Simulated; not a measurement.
# Palladium, hcp under PBE: from relaxation to bulk modulus

What does PBE give for palladium in the hcp structure? We relax it, solve it on a dense k-mesh, switch on spin-orbit coupling, then scale the cell to 7 volumes from 88 to 112 % of the relaxed one and try a fit of the equation of state. The start is ferromagnetic. The k-meshes are 13×13×7 for the relaxation; 21×21×11 for the dense run; 13×13×7 for spin-orbit coupling; 15×15×8 for the volumes.

This is Pd in the hcp structure; at room conditions it is fcc.

Program: an electronic-structure code. Level of theory: DFT PBE, plane waves (420 eV) with PAW, scalar-relativistic. These are calculated values, not measurements.

## Step 1: The starting structure

It takes space group P6_3/mmc (No. 194, hexagonal). The conventional cell has a = 2.751 Å, b = 2.751 Å, c = 4.492 Å, α = 90.00°, β = 90.00°, γ = 120.00°. Pd (site symmetry -6m2) is surrounded by 12 Pd at 2.75 Å.

Coordinates:

```cif
data_structure
_symmetry_space_group_name_H-M 'P6_3/mmc'
_symmetry_Int_Tables_number 194
_cell_length_a 2.7505
_cell_length_b 2.7505
_cell_length_c 4.4916
_cell_angle_alpha 90.000
_cell_angle_beta 90.000
_cell_angle_gamma 120.000
_cell_volume 29.43
loop_
_atom_site_label
_atom_site_type_symbol
_atom_site_symmetry_multiplicity
_atom_site_Wyckoff_symbol
_atom_site_fract_x
_atom_site_fract_y
_atom_site_fract_z
_atom_site_occupancy
Pd1 Pd 2 c 0.33333 0.66667 0.25000 1
```

The atoms start with moments of +0.5 ×2 μB.

## Step 2: Relaxing cell and atoms

input.yaml

```yaml
crystal:
  lattice:
    - [2.7505001182, 0.0, 0.0]
    - [-1.3752500591, 2.3820029755, 0.0]
    - [0.0, 0.0, 4.4915666931]
  atoms:
    - { symbol: Pd, position: [0.3333333333, 0.6666666667, 0.25], spin: 0.5 }
    - { symbol: Pd, position: [0.6666666667, 0.3333333333, 0.75], spin: 0.5 }
hamiltonian:
  xc: pbe
  pseudopotentials:
    kind: paw
    paw:
      Pd: "pseudopotentials/Pd.paw"
basis:
  ecutwfc: 420
  fft_grid_basis: typed
kpoints:
  mp_grid: { grid: [13, 13, 7], shift: [0, 0, 0] }
magnetization:
  spin_polarized: true
scf:
  occupations: { method: fermi_dirac, width: 0.05 }
relax:
  max_steps: 60
  f_tol: 0.01
  cell: {}
```

On the command line:

```console
$ dft run input.yaml --threads 1 --pin off --max-ram 3584MiB --backend cpu --events-out ev --progress --plain --runs-dir out
```

The log of the run:

```text
Engine: dft, x86_64-unknown-linux-gnu
Pseudopotentials: kind: paw
Pseudopotential: Pd, paw, valence charge 18, recommended cutoff 420 eV (normal), <dir>
Functional definition: PBE
  parameter kappa = 0.804
  parameter beta = 0.06672455060314922
  exchange = pbe_x(kappa = kappa, mu = beta*pi^2/3)
  correlation = pbe_c(beta = beta)
Crystal: 2 atoms, lattice volume = 29.427 Å³
Basis set: ecut = 420 eV, 573 PW (Γ), exchange–correlation on 40×40×64 points (8 copies of the dense FFT grid, shifted against one another)
Bands: 23, of which v1, the nominal top of the filled ones, is band 18 counted from 1 (17 counted from 0)
Symmetry: 24 space group operations
Space group: P63/mmc (ITA 194), of the structure as read, at distance tolerance 3.1e-5 Å
Magnetic group: BNS 194.263 (UNI 1493), of the structure as read, at distance tolerance 3.1e-5 Å
k-points: 84 of 1183
Non-local potential: Pd, projectors of the file, l = 0: 2, l = 1: 2, l = 2: 2, l = 3: 1
PAW form: soft (Blöchl's): semilocal exchange-correlation on the pseudo side does not see the compensation charge
PAW one-centre angular grid: Pd, 590 points (default); XC on 64 Gauss nodes
Initial density: superposition of atomic densities (chi_scale 0.1, normalization cell)
Starting moments: Σ|m| = 1 μB on 2 of 2 sites
Initial wavefunctions: pseudopotential atomic-orbital guess
Functional: x = pbe(κ = 0.804, μ = 0.2195149727645171), c = pbe(β = 0.06672455060314922)
SCF iter   1: F=—  HF=-13947.372908 eV  |F-HF|=—  |Δ(HF+E_count)|=         —  Δρ=8.13e-2 (↑8.13e-2 ↓7.02e-2)  dr2=6.74e0  dr2_m=2.19e-2  M=0.766 μB ∫|m|=0.778 μB  β_m=0.30  ethr=3.10e-3  ⟨swp⟩=5.2  Hψ=16657  notcnv=0
preconditioner: auto → Kerker (q_TF=auto, 2.822 Å⁻¹)  [metal: Δε(μ)=0.004 eV  Ē_g=10.494 eV  σ=0.050 eV  W_gap=0.02  n_scr=10 (ndim 8)  ℏωp=30.6 eV  f_vac=0.000  D(μ)=4.22/eV (n_scr^D=66)]
spin=Collinear: Kerker preconditioning applied to the charge; magnetization (m = ρ↑ − ρ↓) channel mixes plain (no charge-response kernel on spin).
SCF iter   2: F=—  HF=-13946.196626 eV  |F-HF|=—  |Δ(HF+E_count)|=    1.18e0  Δρ=4.78e-2 (↑4.78e-2 ↓4.18e-2)  dr2=2.34e0  dr2_m=1.07e-2  M=0.755 μB ∫|m|=0.775 μB  β_m=0.30  ethr=3.10e-3  ⟨swp⟩=2.5  Hψ=7749  notcnv=0  defer=50
SCF iter   3: F=—  HF=-13945.603272 eV  |F-HF|=—  |Δ(HF+E_count)|=   5.93e-1  Δρ=1.75e-2 (↑1.29e-2 ↓1.75e-2)  dr2=9.74e-2  dr2_m=6.31e-3  M=0.732 μB ∫|m|=0.754 μB  β_m=0.30  ethr=3.10e-3  ⟨swp⟩=2.2  Hψ=6376  notcnv=0  defer=50
SCF iter   4: F=—  HF=-13945.608978 eV  |F-HF|=—  |Δ(HF+E_count)|=   5.71e-3  Δρ=4.85e-3 (↑4.85e-3 ↓4.41e-3)  dr2=5.47e-3  dr2_m=4.13e-3  M=0.716 μB ∫|m|=0.742 μB  β_m=0.30  ethr=2.71e-4  ⟨swp⟩=2.0  Hψ=8659  notcnv=0  defer=68
SCF iter   5: F=—  HF=-13945.610876 eV  |F-HF|=—  |Δ(HF+E_count)|=   1.90e-3  Δρ=3.65e-3 (↑3.65e-3 ↓3.50e-3)  dr2=1.13e-3  dr2_m=2.72e-3  M=0.702 μB ∫|m|=0.730 μB  β_m=0.30  ethr=1.52e-5  ⟨swp⟩=2.1  Hψ=5320  notcnv=0  defer=68
SCF iter   6: F=—  HF=-13945.611687 eV  |F-HF|=—  |Δ(HF+E_count)|=   8.11e-4  Δρ=2.69e-3 (↑2.69e-3 ↓2.44e-3)  dr2=7.82e-5  dr2_m=1.74e-3  M=0.692 μB ∫|m|=0.722 μB  β_m=0.30  ethr=3.13e-6  ⟨swp⟩=2.0  Hψ=6257  notcnv=0  defer=68
SCF iter   7: F=—  HF=-13945.611933 eV  |F-HF|=—  |Δ(HF+E_count)|=   2.45e-4  Δρ=2.15e-3 (↑2.15e-3 ↓2.08e-3)  dr2=2.57e-5  dr2_m=1.19e-3  M=0.682 μB ∫|m|=0.714 μB  β_m=0.30  ethr=2.17e-7  ⟨swp⟩=1.7  Hψ=4825  notcnv=0  defer=68
SCF iter   8: F=—  HF=-13945.612094 eV  |F-HF|=—  |Δ(HF+E_count)|=   1.62e-4  Δρ=1.77e-3 (↑1.76e-3 ↓1.77e-3)  dr2=8.12e-7  dr2_m=8.38e-4  M=0.674 μB ∫|m|=0.706 μB  β_m=0.30  ethr=7.14e-8  ⟨swp⟩=2.5  Hψ=7308  notcnv=0  defer=68
Mixer restart at iter 8: flushing history
spin-set hold released at iteration 8 (site moments contracting): the magnetisation degrees of freedom join the quasi-Newton model from the next iteration; the mixer history was flushed
SCF iter   9: F=—  HF=-13945.612221 eV  |F-HF|=—  |Δ(HF+E_count)|=   1.27e-4  Δρ=1.53e-3 (↑1.49e-3 ↓1.53e-3)  dr2=9.68e-7  dr2_m=6.11e-4  M=0.667 μB ∫|m|=0.699 μB  β_m=0.41  ethr=2.26e-9  ⟨swp⟩=2.0  Hψ=6910  notcnv=0  defer=68
SCF iter  10: F=—  HF=-13945.612494 eV  |F-HF|=—  |Δ(HF+E_count)|=   2.73e-4  Δρ=8.09e-4 (↑8.09e-4 ↓7.84e-4)  dr2=9.68e-7  dr2_m=1.70e-4  M=0.637 μB ∫|m|=0.671 μB  β_m=0.80  ethr=2.26e-9  ⟨swp⟩=2.3  Hψ=7098  notcnv=0  defer=68
SCF iter  11: F=—  HF=-13945.612661 eV  |F-HF|=—  |Δ(HF+E_count)|=   1.67e-4  Δρ=3.12e-4 (↑2.12e-4 ↓3.12e-4)  dr2=3.78e-6  dr2_m=1.81e-5  M=0.592 μB ∫|m|=0.623 μB  β_m=0.89  ethr=2.26e-9  ⟨swp⟩=3.0  Hψ=8281  notcnv=0  defer=68
SCF iter  12: F=—  HF=-13945.612697 eV  |F-HF|=—  |Δ(HF+E_count)|=   3.59e-5  Δρ=1.33e-4 (↑1.33e-4 ↓6.41e-5)  dr2=2.12e-6  dr2_m=2.32e-6  M=0.567 μB ∫|m|=0.595 μB  β_m=0.84  ethr=2.26e-9  ⟨swp⟩=2.7  Hψ=7717  notcnv=0  defer=68
SCF iter  13: F=—  HF=-13945.612702 eV  |F-HF|=—  |Δ(HF+E_count)|=   4.18e-6  Δρ=4.23e-5 (↑2.96e-5 ↓4.23e-5)  dr2=4.25e-8  dr2_m=3.34e-7  M=0.557 μB ∫|m|=0.585 μB  β_m=0.92  ethr=2.78e-10  ⟨swp⟩=2.5  Hψ=15097  notcnv=0
SCF iter  14: F=—  HF=-13945.612702 eV  |F-HF|=—  |Δ(HF+E_count)|=   7.26e-7  Δρ=3.17e-6 (↑1.79e-6 ↓3.17e-6)  dr2=2.29e-9  dr2_m=1.14e-9  M=0.551 μB ∫|m|=0.578 μB  β_m=0.96  ethr=1.18e-10  ⟨swp⟩=4.0  Hψ=12371  notcnv=0
SCF iter  15: F=—  HF=-13945.612702 eV  |F-HF|=—  |Δ(HF+E_count)|=  4.47e-10  Δρ=1.59e-6 (↑1.35e-6 ↓1.59e-6)  dr2=2.03e-10  dr2_m=5.38e-10  M=0.551 μB ∫|m|=0.578 μB  β_m=0.98  ethr=6.37e-12  ⟨swp⟩=2.0  Hψ=7624  notcnv=0
SCF iter  16: F=-13945.612702 eV  HF=-13945.612702 eV  |F-HF|=3.64e-12  |Δ(HF+E_count)|=   1.22e-9  Δρ=1.92e-7 (↑1.92e-7 ↓1.42e-7)  dr2=1.29e-11  dr2_m=4.97e-12  M=0.551 μB ∫|m|=0.578 μB  ethr=1.00e-12  ⟨swp⟩=3.0  Hψ=8452  notcnv=0
SCF 1 converged in 16 iterations: F = -13945.612702 eV  dr2 = 1.29e-11
relax step   1: F+E_penalty+E_count = -13945.61270232 eV  Δ(F+E_penalty+E_count) = +0.000e0 eV  max|allowed force component| = 4.395e-17 eV/Å  Δτ_max = 0.0000 Å  P = +8.870 GPa  Ω = 29.427 Å³  (16 SCF iters, dr2 threshold 1.00e-7 eV, accepted)
[... 20 lines left out ...]
relax step   2: F+E_penalty+E_count = -13945.63698095 eV  Δ(F+E_penalty+E_count) = -2.428e-2 eV  max|allowed force component| = 5.551e-17 eV/Å  Δτ_max = 0.0000 Å  P = -4.891 GPa  Ω = 31.887 Å³  energy of the carried Pulay correction = -1.041e-3 eV  (9 SCF iters, dr2 threshold 2.00e-7 eV, accepted)
[... 13 lines left out ...]
relax step   3: F+E_penalty+E_count = -13945.65335474 eV  Δ(F+E_penalty+E_count) = -1.637e-2 eV  max|allowed force component| = 2.544e-17 eV/Å  Δτ_max = 0.0000 Å  P = -0.667 GPa  Ω = 30.985 Å³  energy of the carried Pulay correction = -6.700e-4 eV  (7 SCF iters, dr2 threshold 2.00e-7 eV, accepted)
[... 14 lines left out ...]
relax step   4: F+E_penalty+E_count = -13945.65394555 eV  Δ(F+E_penalty+E_count) = -5.908e-4 eV  max|allowed force component| = 3.007e-17 eV/Å  Δτ_max = 0.0000 Å  P = +0.045 GPa  Ω = 30.846 Å³  energy of the carried Pulay correction = -6.120e-4 eV  (8 SCF iters, dr2 threshold 2.00e-7 eV, accepted)
[... 12 lines left out ...]
relax step   5: F+E_penalty+E_count = -13945.65407336 eV  Δ(F+E_penalty+E_count) = -1.278e-4 eV  max|allowed force component| = 1.261e-16 eV/Å  Δτ_max = 0.0000 Å  P = +0.093 GPa  Ω = 30.834 Å³  energy of the carried Pulay correction = -6.075e-4 eV  (7 SCF iters, dr2 threshold 2.00e-7 eV, accepted)
[... 14 lines left out ...]
relax step   6: F+E_penalty+E_count = -13945.65409631 eV  Δ(F+E_penalty+E_count) = -2.295e-5 eV  max|allowed force component| = 1.850e-17 eV/Å  Δτ_max = 0.0000 Å  P = -0.003 GPa  Ω = 30.851 Å³  energy of the carried Pulay correction = -6.147e-4 eV  (8 SCF iters, dr2 threshold 1.34e-7 eV, accepted)
[... 13 lines left out ...]
relax step   7: F+E_penalty+E_count = -13945.65454863 eV  Δ(F+E_penalty+E_count) = -4.523e-4 eV  max|allowed force component| = 1.850e-17 eV/Å  Δτ_max = 0.0000 Å  P = -0.027 GPa  Ω = 30.851 Å³  stress off target by 2.98e-2 GPa  SCF on the basis re-selected at this cell (its energy is not comparable with the rows above)  (8 SCF iters)
basis re-selected at this cell: Δ(F+E_penalty+E_count) = -4.523e-4 eV, ΔP = -0.025 GPa vs the last step (what re-selecting the basis moved, of the pressure what is left beyond the Pulay correction that the steps carried, after the strain that the cell walked since its last selection, with what the two solves' SCF thresholds leave and, on support functions, any second-order correction that the steps lacked; it is no measure of the basis error at this ecutwfc). This SCF's stress stands 2.98e-2 GPa from its target on what of the cell is left free (relax.cell.stress_tol is 5.00e-2 GPa) and its largest allowed force component is 1.85e-17 eV/Å (relax.f_tol is 1.00e-2 eV/Å): within both
SCF converged after 8 iterations
Magnetization: 0.5146 μB (18.2573 up, 17.7427 down)
Absolute magnetization: 0.5434 μB (∫|ρ↑−ρ↓|, with the PAW one-centre terms)
Spin contamination: 0.0017 ħ² per cell (⟨S²⟩ above its minimum at these occupations)
Per-site moments (μB) at R_I (Å): [(0.26331586844353394, 1.1435596977839277), (0.26331586844353383, 1.1435596977839277)]
Free energy (F): -13945.654549 eV
Harris-Foulkes:  -13945.654549 eV  (|F-HF|=1.82e-12)
Internal energy: -13945.616629 eV  (E = F + TS)
E sigma→0 (E₀):  -13945.635589 eV
Entropy (-TS):   -0.037920 eV (-18.960 meV/atom)
Fermi energy:    18.678380 eV
--- Per-component energies (eV) ---
  E_band       = -308.308214
  E_kinetic    = 1026.288173
  E_local      = -3625.262774  (includes V_loc(G=0)·N_el)
  E_nonlocal   = 434.692919
  E_hartree    = 1468.714641
  E_xc         = -336.817239
  E_vxc        = -422.519368  (∫ρ·V_xc dr)
  E_paw        = -7500.564139  (= ΣΔE_a)
  E_vpaw       = -658.936882  (= ΣTr[D̂ρ^β])
  E_aug_tail   = 0.000417  (compensation charges beyond the density's cutoff)
  E_ewald      = -5412.668628
  E_smearing   = -0.037920  (= −TS)
  E_closure    = 0.000000  (closes the sum)
  Σ components = -13945.654549   (vs F -13945.654549, Δ=0.00e0)
--- Forces (eV/Å), atoms counted from 1 ---
  atom   1  Pd     0.00000000     0.00000000     0.00000000
  atom   2  Pd     0.00000000    -0.00000000    -0.00000000
  max |Σ_I F_I| component: 9.25e-18 eV/Å
--- Stress (GPa, compression-positive) ---
       -0.029801       0.000000       0.000000
        0.000000      -0.029801       0.000000
        0.000000       0.000000      -0.022752
  P = ⅓ Tr σ = -0.0275 GPa (-0.275 kbar)
--- Relaxed structure (6 steps of the walk, 6 accepted, 1 SCFs on fresh bases) ---
  F+E_penalty+E_count = -13945.65454863 eV   max|allowed force component| = 1.850e-17 eV/Å   (the final SCF, on the basis selected at the relaxed cell)
  cell:  # Å, volume = 30.8505 Å³
    - [2.7722659340216427, 4.2759692704793524e-33, 2.5165156481003067e-33]
    - [-1.3861329670108213, 2.400852724908937, 1.7576288938392134e-18]
    - [2.9887054933799387e-33, 3.314230704008898e-18, 4.6351347338511335]
  atoms:
    - { symbol: Pd, position: [0.33333333333333337, 0.6666666666666667, 0.25000000000000006] }
    - { symbol: Pd, position: [0.6666666666666665, 0.33333333333333337, 0.75] }
```

It took 60 s on 1 thread of Intel Xeon Platinum 8259CL at 2.50GHz (Skylake/Cascade Lake), shared host; peak memory 0.48 GiB.

Relaxation path:

| step | energy change (meV/atom) | largest force (eV/Å) | pressure (GPa) | volume (Å³/atom) |
| --- | --- | --- | --- | --- |
| 1 | 0.00 | 0.0000 | 8.87 | 14.714 |
| 2 | -12.14 | 0.0000 | -4.89 | 15.944 |
| 3 | -20.33 | 0.0000 | -0.67 | 15.493 |
| 4 | -20.62 | 0.0000 | 0.04 | 15.423 |
| 5 | -20.69 | 0.0000 | 0.09 | 15.417 |
| 6 | -20.70 | 0.0000 | 0.00 | 15.425 |
| 7 | -20.92 | 0.0000 | -0.03 | 15.425 |

Steps that repeat a cell are solved on a basis chosen anew, so their changes of energy are no gain of the relaxation.

Changes in the cell that was computed:

|  | before | after | change |
| --- | --- | --- | --- |
| a (Å) | 2.751 | 2.772 | +0.8 % |
| b (Å) | 2.751 | 2.772 | +0.8 % |
| c (Å) | 4.492 | 4.635 | +3.2 % |
| volume (Å³/atom) | 14.714 | 15.425 | +4.8 % |
| shortest distance (Å) | 2.751 | 2.772 | +0.8 % |
| space group (spins left aside) | P6_3/mmc | P6_3/mmc | same |

(Continued in part 2 of 4.)
